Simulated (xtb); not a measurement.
**One shape, several levels: C2H6B2 (SMILES CC1BB1)**

Wanted: a comparison of 3 runs (GFN2-xTB, GFN0-xTB, GFN1-xTB) of C2H6B2. 

Program for the calculation: xtb 6.7.1.

### Step 1. The molecule

C2H6B2 has 10 atoms, charge 0, and is taken as a singlet. As SMILES, `CC1BB1`. Geometry: optimised at GFN2-xTB.

Bond lengths: C1–C2 1.516 Å, C2–B3 1.549 Å, C2–B4 1.611 Å, B3–B4 1.522 Å, C1–H5 1.092 Å, C1–H6 1.091 Å, C1–H7 1.087 Å, C2–H8 1.092 Å, B3–H9 1.162 Å, B4–H10 1.162 Å. Some angles: C1–C2–B3 116.8°, C1–C2–B4 147.9°, B3–C2–B4 57.6°, C2–B3–B4 63.3°, C2–B4–B3 59.2°, C1–C2–H8 107.1°, B3–C2–H8 132.1°, B4–C2–H8 93.9°, C2–C1–H5 110.5°, C2–C1–H6 110.8°.

### Step 2. Energy and gradient at GFN2-xTB (run 1)

.CHRG

```
0
```

.UHF

```
0
```

mol.xyz

```xyz
10
start
C     -0.997700     0.795880    -0.120670
C     -0.013810    -0.355780    -0.172150
B      0.920560    -0.530550     1.050360
B      1.516450    -0.837780    -0.316060
H     -1.112710     1.244540    -1.109530
H     -1.981720     0.450870     0.201380
H     -0.665340     1.568050     0.568460
H     -0.384380    -1.062260    -0.918200
H      0.809120     0.004910     2.075160
H      1.992730    -1.329180    -1.255740
```

Launch:

```
xtb --json --grad --gfn2 -- mol.xyz > out.txt 2> xtb.err
```

Output:

```text
* xtb version 6.7.1
[...]
          :  # basis functions                  22          :
[...]
          :  # electrons                        20          :
[...]
          :  Hamiltonian                  GFN2-xTB          :
[...]
          :  net charge                          0          :
          :  unpaired electrons                  0          :
[...]
   *** convergence criteria satisfied after 12 iterations ***
[...]
         ::                     SUMMARY                     ::
         :::::::::::::::::::::::::::::::::::::::::::::::::::::
         :: total energy              -9.705729405996 Eh    ::
         :: gradient norm              0.000681817864 Eh/a0 ::
         :: HOMO-LUMO gap              2.635648410166 eV    ::
         ::.................................................::
         :: SCC energy                -9.858990477007 Eh    ::
         :: -> isotropic ES            0.033609833381 Eh    ::
         :: -> anisotropic ES          0.004928397643 Eh    ::
         :: -> anisotropic XC          0.001813440341 Eh    ::
         :: -> dispersion             -0.003970054821 Eh    ::
         :: repulsion energy           0.153261071010 Eh    ::
         :: add. restraining           0.000000000000 Eh    ::
         :: total charge               0.000000000000 e     ::
         :::::::::::::::::::::::::::::::::::::::::::::::::::::
[...]
        10        2.0000           -0.3452097              -9.3936 (HOMO)
        11                         -0.2483514              -6.7580 (LUMO)
[...]
     #   Z          covCN         q      C6AA      α(0)
     1   6 C        3.750    -0.089    22.262     6.729
     2   6 C        3.697    -0.133    23.251     6.897
     3   5 B        2.823     0.124    19.387     7.355
     4   5 B        2.814     0.153    18.962     7.275
     5   1 H        0.924     0.026     2.650     2.546
     6   1 H        0.924     0.033     2.548     2.496
     7   1 H        0.925     0.033     2.546     2.495
     8   1 H        0.924     0.047     2.360     2.403
     9   1 H        0.942    -0.092     5.299     3.599
    10   1 H        0.941    -0.100     5.560     3.686
[...]
molecular dipole:
                 x           y           z       tot (Debye)
 q only:        0.055      -0.068       0.007
   full:       -0.477       0.057      -0.331       1.483
molecular quadrupole (traceless):
[...]
          | TOTAL ENERGY               -9.705729405996 Eh   |
          | GRADIENT NORM               0.000681817864 Eh/α |
          | HOMO-LUMO GAP               2.635648410166 eV   |
           -------------------------------------------------
[...]
```

Standard error:

```text
normal termination of xtb
```

Run time: 0.021 s. Hardware: 1 thread of AMD EPYC 9R45 (Zen 5), shared host.

### Step 3. Energy and forces at GFN0-xTB (run 2)

xtb.inp

```
$chrg 0
$spin 0
$end
```

struc.tmol

```
$coord
     -1.885379754539      1.503995228067     -0.228033251459  c
     -0.026097117781     -0.672326760619     -0.325316352354  c
      1.739606281285     -1.002594195420      1.984892732262  b
      2.865675181689     -1.583174752689     -0.597266838949  b
     -2.102717156132      2.351839751142     -2.096707827056  h
     -3.744908055693      0.852020817810      0.380553046977  h
     -1.257310379759      2.963185049719      1.074233712805  h
     -0.726372927784     -2.007380473145     -1.735146527631  h
      1.529015201957      0.009278555272      3.921484064778  h
      3.765713940326     -2.511786170330     -2.373004683738  h
$end
```

Launch:

```
xtb struc.tmol --gfn 0 --input xtb.inp --grad -P 1 | tee xtb.out
```

Output:

```text
* xtb version 6.7.1
[...]
          :  # basis functions                  28          :
[...]
          :  # electrons                        20          :
[...]
 Zeroth order Hamiltonian       ...        0 min,  0.000 sec ( 16.152%)
[...]
         ::                     SUMMARY                     ::
         :::::::::::::::::::::::::::::::::::::::::::::::::::::
         :: total energy             -10.078914543341 Eh    ::
         :: gradient norm              0.027933693926 Eh/a0 ::
         :: HOMO-LUMO gap              2.422374248353 eV    ::
         ::.................................................::
         :: H0 energy                -10.218193536454 Eh    ::
         :: repulsion energy           0.177392166813 Eh    ::
         :: electrostat energy        -0.011088142078 Eh    ::
         :: -> Gsolv                   0.000000000000 Eh    ::
         ::    -> Gsasa                0.000000000000 Eh    ::
         ::    -> Gshift               0.000000000000 Eh    ::
         :: dispersion energy         -0.001897696158 Eh    ::
         :: short-range corr.         -0.025127335464 Eh    ::
         :: add. restraining           0.000000000000 Eh    ::
         :: total charge               0.000000000000 e     ::
         :::::::::::::::::::::::::::::::::::::::::::::::::::::
[...]
        10        2.0000           -0.3736039             -10.1663 (HOMO)
        11                         -0.2845833              -7.7439 (LUMO)
[...]
     #   Z          covCN         q      C6AA      α(0)
     1   6 c        3.750    -0.408    32.968     8.287
     2   6 c        3.697     0.034    22.536     6.869
     3   5 b        2.823    -0.090    39.295    10.214
     4   5 b        2.814    -0.099    39.608    10.255
     5   1 h        0.924     0.123     1.586     1.970
     6   1 h        0.924     0.123     1.591     1.972
     7   1 h        0.925     0.131     1.530     1.935
     8   1 h        0.924     0.054     2.266     2.354
     9   1 h        0.942     0.068     2.110     2.271
    10   1 h        0.941     0.063     2.157     2.296
[...]
          | TOTAL ENERGY              -10.078914543341 Eh   |
          | GRADIENT NORM               0.027933693926 Eh/α |
          | HOMO-LUMO GAP               2.422374248353 eV   |
           -------------------------------------------------
[...]
```

Standard error:

```text
normal termination of xtb
```

Run time: 0.021 s. Hardware: 1 thread of AMD EPYC 9R45 (Zen 5), shared host.

### Step 4. Energy and gradient at GFN1-xTB (run 3)

input.xyz

```xyz
10
C2H6B2
C     -0.997700     0.795880    -0.120670
C     -0.013810    -0.355780    -0.172150
B      0.920560    -0.530550     1.050360
B      1.516450    -0.837780    -0.316060
H     -1.112710     1.244540    -1.109530
H     -1.981720     0.450870     0.201380
H     -0.665340     1.568050     0.568460
H     -0.384380    -1.062260    -0.918200
H      0.809120     0.004910     2.075160
H      1.992730    -1.329180    -1.255740
```

Launch:

```
xtb --gfn 1 --uhf 0 --json --grad -- input.xyz > run.log
```

Output:

```text
* xtb version 6.7.1
[...]
          :  # basis functions                  28          :
[...]
          :  # electrons                        20          :
[...]
          :  Hamiltonian                  GFN1-xTB          :
[...]
          :  net charge                          0          :
          :  unpaired electrons                  0          :
[...]
   *** convergence criteria satisfied after 9 iterations ***
[...]
         ::                     SUMMARY                     ::
         :::::::::::::::::::::::::::::::::::::::::::::::::::::
         :: total energy             -10.170142808226 Eh    ::
         :: gradient norm              0.021899334084 Eh/a0 ::
         :: HOMO-LUMO gap              2.864662803517 eV    ::
         ::.................................................::
         :: SCC energy               -10.339482505392 Eh    ::
         :: -> electrostatic           0.001267918220 Eh    ::
         :: repulsion energy           0.171888076363 Eh    ::
         :: dispersion energy         -0.002548379198 Eh    ::
         :: halogen bond corr.         0.000000000000 Eh    ::
         :: add. restraining           0.000000000000 Eh    ::
         :: total charge              -0.000000000000 e     ::
         :::::::::::::::::::::::::::::::::::::::::::::::::::::
[...]
        10        2.0000           -0.3994056             -10.8684 (HOMO)
        11                         -0.2941311              -8.0037 (LUMO)
[...]
     #   Z sym  total        # sym  WBO       # sym  WBO       # sym  WBO
 ---------------------------------------------------------------------------
     1   6 C    3.997 --     7 H    0.987     2 C    0.986     6 H    0.978
                             5 H    0.976
     2   6 C    3.972 --     3 B    1.126     1 C    0.986     4 B    0.943
                             8 H    0.907
     3   5 B    3.420 --     4 B    1.255     2 C    1.126     9 H    0.954
     4   5 B    3.291 --     3 B    1.255    10 H    0.953     2 C    0.943
     5   1 H    1.008 --     1 C    0.976
     6   1 H    1.007 --     1 C    0.978
     7   1 H    1.009 --     1 C    0.987
     8   1 H    1.007 --     2 C    0.907
     9   1 H    0.995 --     3 B    0.954
    10   1 H    0.998 --     4 B    0.953
 ---------------------------------------------------------------------------
[...]
          | TOTAL ENERGY              -10.170142808226 Eh   |
          | GRADIENT NORM               0.021899334084 Eh/α |
          | HOMO-LUMO GAP               2.864662803517 eV   |
           -------------------------------------------------
[...]
```

Standard error:

```text
normal termination of xtb
```

Run time: 0.021 s. Hardware: 1 thread of AMD EPYC 9R45 (Zen 5), shared host.

### Step 5. The series

```tsv
run	level	energy (Eh)	dipole moment (D)	HOMO energy (eV)	LUMO energy (eV)	wall time
1	GFN2-xTB	-9.705729	1.48	-9.39	-6.76	0.021 s
2	GFN0-xTB	-10.078915	1.47	-10.17	-7.74	0.021 s
3	GFN1-xTB	-10.170143	1.72	-10.87	-8.00	0.021 s
```

### Step 6. Outcome

| quantity | value |
| --- | --- |
| run 3: total energy | -10.17014 Eh |
| run 3: dipole moment | 1.72 D |
| run 3: HOMO energy | -10.87 eV |
| run 3: LUMO energy | -8.00 eV |
| run 3: HOMO–LUMO gap | 2.86 eV |
| run 3: dispersion energy | -6.69 kJ/mol |
| run 3: largest force on an atom | 0.665 eV/Å |

In words: The dipole moment runs from 1.47 D (GFN0-xTB) to 1.72 D (GFN1-xTB). The HOMO–LUMO gap runs from 2.42 eV (GFN0-xTB) to 2.86 eV (GFN1-xTB). All runs together took 0.063 s, the longest 0.021 s.
